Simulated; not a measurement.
# La6C: from a guess to a relaxed structure, part 4 of 4

Where does this trial cell of La6C go when cell and atoms are let free?

DFT PBE, scalar-relativistic, plane waves, PAW. The steps go on from the part before.

## (5) Variant: hubbard.sites [{species: La, l: f, u_eff: 3.0}], hubbard.double_counting fll, occupations.method tetrahedron, width left out

Contents of input.yaml:

```yaml
crystal:
  lattice:
    - [7.7576792413, 0.0, 0.0]
    - [0.0, 7.7576792413, 0.0]
    - [0.0, 0.0, 7.7576792413]
  atoms:
    - { symbol: La, position: [0.1923145794, 0.5, 0.5] }
    - { symbol: La, position: [0.5, 0.1923145794, 0.5] }
    - { symbol: La, position: [0.8076854206, 0.5, 0.5] }
    - { symbol: La, position: [0.5, 0.8076854206, 0.5] }
    - { symbol: La, position: [0.5, 0.5, 0.1923145794] }
    - { symbol: La, position: [0.5, 0.5, 0.8076854206] }
    - { symbol: C, position: [0.0, 0.0, 0.0] }
basis:
  ecutwfc: 420
kpoints:
  mp_grid: { grid: [6, 6, 6] }
hamiltonian:
  xc: pbe
  hubbard: { sites: [{ species: La, l: f, u_eff: 3.0 }], double_counting: fll }
scf:
  occupations: { method: tetrahedron }
output:
  forces: true
  eigenvalues: true
  stress: true
```

Run with:

```sh
dft run input.yaml --threads 1 --pin off --max-ram 2560MiB --backend cpu --events-out ev --progress --plain --runs-dir out
```

Standard output, cut to the lines that bear on the results:

```text
Warning: output.forces, output.stress, relax.cell or npt_langevin: where a Kohn–Sham band that disperses or a degenerate level is filled in part under the method tetrahedron, the forces or the stress that this run publishes need not agree with its energy (scf.occupations.method in the [...]
Warning: RAYON_NUM_THREADS=1 ignored (pool sized by the plan → 1); use --threads N
[...]
  atom   2  La    -0.00000000    -0.04454619     0.00000000
  atom   3  La     0.04454619    -0.00000000     0.00000000
  atom   4  La     0.00000000     0.04454619     0.00000000
  atom   5  La    -0.00000000    -0.00000000    -0.04454619
  atom   6  La     0.00000000     0.00000000     0.04454619
  atom   7  C      0.00000000    -0.00000000     0.00000000
[...]
--- Stress (GPa, compression-positive) ---
        0.611036       0.000000       0.000000
        0.000000       0.611036       0.000000
        0.000000       0.000000       0.611036
  P = ⅓ Tr σ = 0.6110 GPa (6.110 kbar)
--- Band table (eV; the first three rows and the last of 20) ---
[...]
Occupation matrices written to <dir>
```

Run time: 2.9 min. Hardware: 1 thread of Intel Xeon at 2.50GHz (Skylake/Cascade Lake), shared host; peak memory 1.3 GiB.

| run | ending | energy change | pressure (GPa) | gap (eV) | force (eV/Å) | cycles | time |
| --- | --- | --- | --- | --- | --- | --- | --- |
| step 4 | converged | 0 | 0.0 | 0.00 | 0.00 | - | 7.9 min |
| variant | converged | +139.7 meV/atom (σ→0) (Hubbard term changed: no physical gain or loss) | 0.6 | 0.00 | 0.04 | 19 | 2.9 min |

Changing the Hubbard U, double counting of the Hubbard term and smearing moves the energy by +139.7 meV/atom (σ→0 values), and the pressure goes from 0.0 to 0.6 GPa and the largest force goes from 0.00 to 0.04 eV/Å. The U term adds an energy of its own, so the shift says nothing about which run is better.

## (6) Outcome

The summary covers parts 1 to 4. Changes of volume or cell count from the first structure of part 1.

| quantity | value |
| --- | --- |
| symmetry at the end (tolerance 0.05 Å) | space group Pm-3m (No. 221) |
| conventional cell | a = 7.758 Å, b = 7.758 Å, c = 7.758 Å, α = 90.00°, β = 90.00°, γ = 90.00° |
| volume | 66.70 Å³/atom |
| energy over the elements | +2.44 eV/atom |
| gap on the mesh | none (metal) |

The space group Pm-3m (No. 221) is kept, and the volume per atom grows by 151.9 % from the first guess. With a positive formation energy it can't be a ground state. No finished test with a distortion of lower symmetry is shown, so the end may be a saddle point. Spin-orbit coupling is left out for La.
